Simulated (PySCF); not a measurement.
# C₇H₆O: a tour of settings

Aim: see how C₇H₆O (`C#CC(=O)C(=C)C=C`) answers to the choice of functional, basis, grid and SCF options.

The runs use PySCF 2.14.0, with density-fitted response routines of our own; the level of theory stands in each step. All values are computed, except where a source is named. Atoms count from 0, in the outputs and in this text.

### Step 1. The molecule as given

14 atoms, charge 0, multiplicity 1; geometry from: GFN2-xTB.

Bonds of the start (Å): C0–C1 1.20, C1–C2 1.44, C2–O3 1.21, C2–C4 1.49, C4–C5 1.34, C4–C6 1.46, C6–C7 1.33, C0–H8 1.05, C5–H9 1.08, C5–H10 1.08, C6–H11 1.08, C7–H12 1.08, C7–H13 1.08.

### Step 2. TDDFT and polarisability: WP04/aug-cc-pVDZ in cyclohexane

What the job is given:

```
{"job": {"kind": "uv", "xc": "WP04", "basis": "aug-cc-pVDZ", "solvent": "cyclohexane", "nstates": 6, "ntriplets": 5, "tda": true}, "charge": 0, "multiplicity": 1}
C      2.205615    -1.659014    -0.328357
C      1.657181    -0.598243    -0.196697
C      1.089383     0.723315    -0.104699
O      1.775515     1.710361     0.033425
C     -0.393591     0.768765    -0.281020
C     -0.898178     1.796220    -0.971166
C     -1.235349    -0.287960     0.267118
C     -0.898633    -1.090126     1.269105
H      2.652952    -2.604414    -0.431269
H     -1.953072     1.887510    -1.169011
H     -0.256992     2.572863    -1.352603
H     -2.223150    -0.355895    -0.171178
H      0.059418    -1.032246     1.757610
H     -1.581777    -1.831608     1.646619
```

With the program's defaults for keys left out, this is: TDA WP04/aug-cc-pVDZ, vertical, IEF-PCM cyclohexane (non-equilibrium linear response), core orbitals frozen in the response.

The run is started by

```bash
> OMP_NUM_THREADS=1 python probes_run.py task.json out
```

The driver reads the jobs from task.json and runs them one after another.

The log of the run:

```text
coarse grid: 12408 points
cycle   1  E = -353.3023630466  dE =  1.241e+00  |g| = 1.078e+00  |ddm| = 2.772e+01
cycle   2  E = -352.3618322001  dE =  9.405e-01  |g| = 2.308e+00  |ddm| = 9.701e+00
cycle   3  E = -353.5055040338  dE = -1.144e+00  |g| = 4.018e-01  |ddm| = 5.963e+00
cycle   4  E = -353.5459507663  dE = -4.045e-02  |g| = 1.078e-01  |ddm| = 1.990e+00
cycle   5  E = -353.5482120888  dE = -2.261e-03  |g| = 5.448e-02  |ddm| = 5.663e-01
cycle   6  E = -353.5488221907  dE = -6.101e-04  |g| = 2.473e-02  |ddm| = 1.990e-01
cycle   7  E = -353.5489740516  dE = -1.519e-04  |g| = 6.077e-03  |ddm| = 7.443e-02
cycle   8  E = -353.5489806654  dE = -6.614e-06  |g| = 2.901e-03  |ddm| = 2.172e-02
final grid: 121896 points
cycle   9  E = -353.5765189488  dE = -5.290e-05  |g| = 1.184e-02  |ddm| = 6.519e-01
cycle  10  E = -353.5764162653  dE =  1.027e-04  |g| = 2.411e-02  |ddm| = 1.344e-01
cycle  11  E = -353.5765503448  dE = -1.341e-04  |g| = 4.224e-03  |ddm| = 6.606e-02
cycle  12  E = -353.5765544729  dE = -4.128e-06  |g| = 8.675e-04  |ddm| = 1.375e-02
cycle  13  E = -353.5765546505  dE = -1.776e-07  |g| = 2.644e-04  |ddm| = 3.321e-03
cycle  14  E = -353.5765546629  dE = -1.241e-08  |g| = 1.520e-04  |ddm| = 1.110e-03
cycle  15  E = -353.5765546680  dE = -5.056e-09  |g| = 5.255e-05  |ddm| = 4.849e-04
cycle  16  E = -353.5765546686  dE = -6.770e-10  |g| = 7.496e-06  |ddm| = 1.578e-04
converged SCF energy = -353.5765546686

Static polarisability (au): isotropic 95.770, principal 65.768 87.739 133.804

Singlet excitations
state   eV       nm        f      main configurations
  1   3.6360    341.0   0.05870   H->L 0.83
  2   3.7261    332.7   0.00515   H-1->L 0.92
  3   4.4797    276.8   0.01317   H-2->L 0.93
  4   5.3085    233.6   0.05506   H-3->L 0.48, H-1->L+1 0.25, H-4->L 0.12
  5   5.3856    230.2   0.09831   H-1->L+1 0.52, H-3->L 0.27, H->L+1 0.09
  6   5.5622    222.9   0.19744   H->L+1 0.35, H-4->L 0.32, H-1->L+1 0.18

Triplet excitations (Tamm-Dancoff, eV): 2.7338 3.2678 3.7350 3.8776 4.1746
```


The orbitals next to the gap, with their largest atomic shares:

| orbital | eV | atoms |
| --- | --- | --- |
| HOMO−3 | -9.76 | C0 38 %, C1 37 %, O3 15 % |
| HOMO−2 | -9.63 | C0 36 %, C1 34 %, C2 7 % |
| HOMO−1 | -9.00 | O3 60 %, C2 11 %, C1 8 % |
| HOMO | -8.26 | C7 27 %, C5 23 %, C6 20 % |
| LUMO | -4.39 | C2 24 %, O3 21 %, C5 15 % |
| LUMO+1 | -3.01 | C7 26 %, C6 16 %, C5 16 % |
| LUMO+2 | -1.50 | C0 36 %, C1 29 %, H8 7 % |

With each of the 6 states as a Gaussian band of 0.4 eV half-width at 1/e, the curve within the window shown has maxima at 340 nm (ε 2,600), 226 nm (ε 13,000) L/(mol cm). Beyond the last state computed it falls off for lack of states. The curve at chosen wavelengths:

```
 nm  ε (L/mol/cm)
211          5846
219         11297
227         13236
235         10447
242          6561
250          3109
258          1377
266           782
274           640
282           609
289           628
297           759
305          1060
313          1505
321          1989
329          2378
336          2559
344          2549
352          2337
360          1991
368          1592
376          1204
383           907
391           630
399           422
407           274
```

Further results of this job:

| property | computed |
| --- | --- |
| dipole moment (D) | 3.59 |
| polarisability (Å³) | 14.19 |
| HOMO–LUMO gap (eV) | 3.87 |
| −ε(HOMO) (eV) | 8.26 |

### Step 3. Nuclear shieldings: LDA/cc-pVDZ

The job, as its differences from that of step 2:

```diff
@@ -1,2 +1,2 @@
-{"job": {"kind": "uv", "xc": "WP04", "basis": "aug-cc-pVDZ", "solvent": "cyclohexane", "nstates": 6, "ntriplets": 5, "tda": true}, "charge": 0, "multiplicity": 1}
+{"job": {"kind": "nmr", "xc": "LDA", "basis": "cc-pVDZ", "pop": false, "scf": {"guess": "vsap", "aux": "def2-qzvpp-jkfit"}}, "charge": 0, "multiplicity": 1}
 C      2.205615    -1.659014    -0.328357
```

With the program's defaults for keys left out, this is: GIAO LDA/cc-pVDZ NMR shielding, non-relativistic, gas phase.

The log of the run:

```text
final grid: 121896 points
cycle   1  E = -334.8506137534  dE =  6.408e+00  |g| = 4.389e+00  |ddm| = 2.143e+01
cycle   2  E = -305.0792637534  dE =  2.977e+01  |g| = 9.987e+00  |ddm| = 2.964e+01
cycle   3  E = -336.1512067872  dE = -3.107e+01  |g| = 3.450e+00  |ddm| = 2.138e+01
cycle   4  E = -339.7413252873  dE = -3.590e+00  |g| = 2.711e+00  |ddm| = 9.288e+00
cycle   5  E = -342.0715062886  dE = -2.330e+00  |g| = 1.178e+00  |ddm| = 5.116e+00
cycle   6  E = -342.1669811862  dE = -9.547e-02  |g| = 1.024e+00  |ddm| = 3.177e+00
cycle   7  E = -342.3834269955  dE = -2.164e-01  |g| = 3.567e-01  |ddm| = 1.785e+00
cycle   8  E = -342.4057087432  dE = -2.228e-02  |g| = 1.915e-01  |ddm| = 7.052e-01
cycle   9  E = -342.4150151638  dE = -9.306e-03  |g| = 5.593e-02  |ddm| = 2.987e-01
cycle  10  E = -342.4150905460  dE = -7.538e-05  |g| = 5.194e-02  |ddm| = 1.530e-01
cycle  11  E = -342.4156997311  dE = -6.092e-04  |g| = 2.705e-02  |ddm| = 8.968e-02
cycle  12  E = -342.4158917094  dE = -1.920e-04  |g| = 7.237e-03  |ddm| = 4.208e-02
cycle  13  E = -342.4158971197  dE = -5.410e-06  |g| = 5.444e-03  |ddm| = 1.964e-02
cycle  14  E = -342.4159053337  dE = -8.214e-06  |g| = 1.269e-03  |ddm| = 9.334e-03
cycle  15  E = -342.4159054279  dE = -9.423e-08  |g| = 1.189e-03  |ddm| = 3.280e-03
cycle  16  E = -342.4159057383  dE = -3.104e-07  |g| = 2.863e-04  |ddm| = 2.063e-03
cycle  17  E = -342.4159057304  dE =  7.917e-09  |g| = 3.367e-04  |ddm| = 8.471e-04
cycle  18  E = -342.4159057574  dE = -2.700e-08  |g| = 6.310e-05  |ddm| = 5.294e-04
cycle  19  E = -342.4159057579  dE = -5.462e-10  |g| = 4.530e-05  |ddm| = 1.394e-04
cycle  20  E = -342.4159057583  dE = -3.313e-10  |g| = 3.047e-05  |ddm| = 9.500e-05
converged SCF energy = -342.4159057583

GIAO shielding tensors (ppm)
atom      isotropic    diamagn.    paramagn.     s11        s22        s33       span
  0 C      109.713     271.177    -161.464     60.929     67.490    200.719    139.790
  1 C      109.707     255.425    -145.718     19.136     31.638    278.347    259.211
  2 C       18.958     249.699    -230.741    -61.555     10.836    107.594    169.149
  3 O     -314.809     395.098    -709.907   -924.160   -392.101    371.833   1295.993
  4 C       42.616     254.289    -211.673    -52.463     35.715    144.597    197.059
  5 C       69.707     256.776    -187.069    -15.407     51.649    172.880    188.287
  6 C       58.862     254.159    -195.297    -42.822     60.814    158.595    201.417
  7 C       71.336     258.505    -187.168    -25.574     61.459    178.124    203.698
  8 H       28.647      35.271      -6.624     25.025     25.941     34.974      9.949
  9 H       25.928      30.335      -4.407     23.353     25.745     28.686      5.334
 10 H       25.264      30.497      -5.233     21.827     25.564     28.402      6.574
 11 H       24.380      30.816      -6.436     21.885     23.511     27.744      5.859
 12 H       24.960      34.079      -9.120     21.438     25.065     28.377      6.939
 13 H       25.425      28.718      -3.293     23.005     25.630     27.640      4.635
```


Shifts follow as δ = σ(reference) − σ, with reference shieldings (ppm) from runs at the same level and on the same kind of geometry: ¹H TMS 31.26, ¹³C TMS 196.8, ¹⁷O H2O 351.5. The references are single molecules in the gas phase, so shifts against H2O, NH3, PH3, H3PO4 or CFCl3 are not on the usual liquid scales and can be off by tens of ppm.

| atoms | environment | σ (ppm) | δ (ppm) |
| --- | --- | --- | --- |
| C2 | carbonyl carbon of an ynone | 19.0 | 177.9 |
| C4 | α carbon of a C=C–C=O unit | 42.6 | 154.2 |
| C6 | alkene CH | 58.9 | 138.0 |
| C5 | β carbon of a C=C–C=O unit | 69.7 | 127.1 |
| C7 | terminal =CH2 carbon | 71.3 | 125.5 |
| C1 | alkyne carbon | 109.7 | 87.1 |
| C0 | terminal alkyne carbon | 109.7 | 87.1 |
| H11 | hydrogen on an alkene CH | 24.38 | 6.88 |
| H12 | hydrogen on a terminal =CH2 carbon | 24.96 | 6.30 |
| H10 | hydrogen on a β carbon of a C=C–C=O unit | 25.26 | 6.00 |
| H13 | hydrogen on a terminal =CH2 carbon | 25.43 | 5.84 |
| H9 | hydrogen on a β carbon of a C=C–C=O unit | 25.93 | 5.34 |
| H8 | hydrogen on a terminal alkyne carbon | 28.65 | 2.62 |
| O3 | ketone oxygen | -314.8 | 666.3 |

Orbitals, density, ELF and potential are computed afterwards from the orbital file.

Frontier orbitals at LDA/cc-pVDZ, with the share of their density that lies nearest to each atom:

| orbital | energy (eV) | lies on |
| --- | --- | --- |
| HOMO | -6.01 | O3 60 %; C4 11 %; C1, C5 about 6 % each |
| LUMO | -3.17 | C2 24 %; O3 23 %; C0, C5 about 15 % each |

ELF in a plane through or near 6 of the atoms.

Ten even steps from ' ' (0.00) to '@' (1.00):
```
                                                        
                                                        
                                                        
                                                        
                ....      ......      ..                
            ..======::    ::--::    ::%%%%..            
          ..--**####**==::==++--    @@@@@@##            
        ..--++**%%%%--++%%======  ::@@@@@@**            
        ..==****##%%..::%%++%%%%++**--++##..            
          ..--++##%%##++::::##::::%%==--%%**--          
            ..--::....    ::####++++==##@@@@**          
                    ::==++**--==**::  ..**##--          
                  ..++**++%%==::##++                    
                  ..++##++**++++##**::                  
                  --@@@@@@##..  ::::..                  
                  ++@@@@@@%%..                          
                  ::%%@@@@##                            
                      ....                              
                                                        
                                                        
```
The map spans 12.1 Å across and 10.8 Å up, centred on the molecule. Atoms in the plane (x, y in Å): C1 (-1.4, 1.1), C4 (0.9, 0.2), C5 (2.1, 0.6), C6 (0.5, -1.2), H10 (2.4, 1.6), H13 (-0.9, -2.8).

On the surface of density 0.002 e/bohr³ the electrostatic potential runs from -1.44 V near O3 to 1.60 V near H8.

[end of part 1 of 2]

Run times: 5 timed runs behind this (inputs of 14 atoms) took 18 to 86 s of wall time each (median 53 s), on one thread of Intel Xeon at 2.5 GHz. For example: LDA/cc-pVDZ NMR shielding, 72 s. The hosts were shared, so the times are rough.
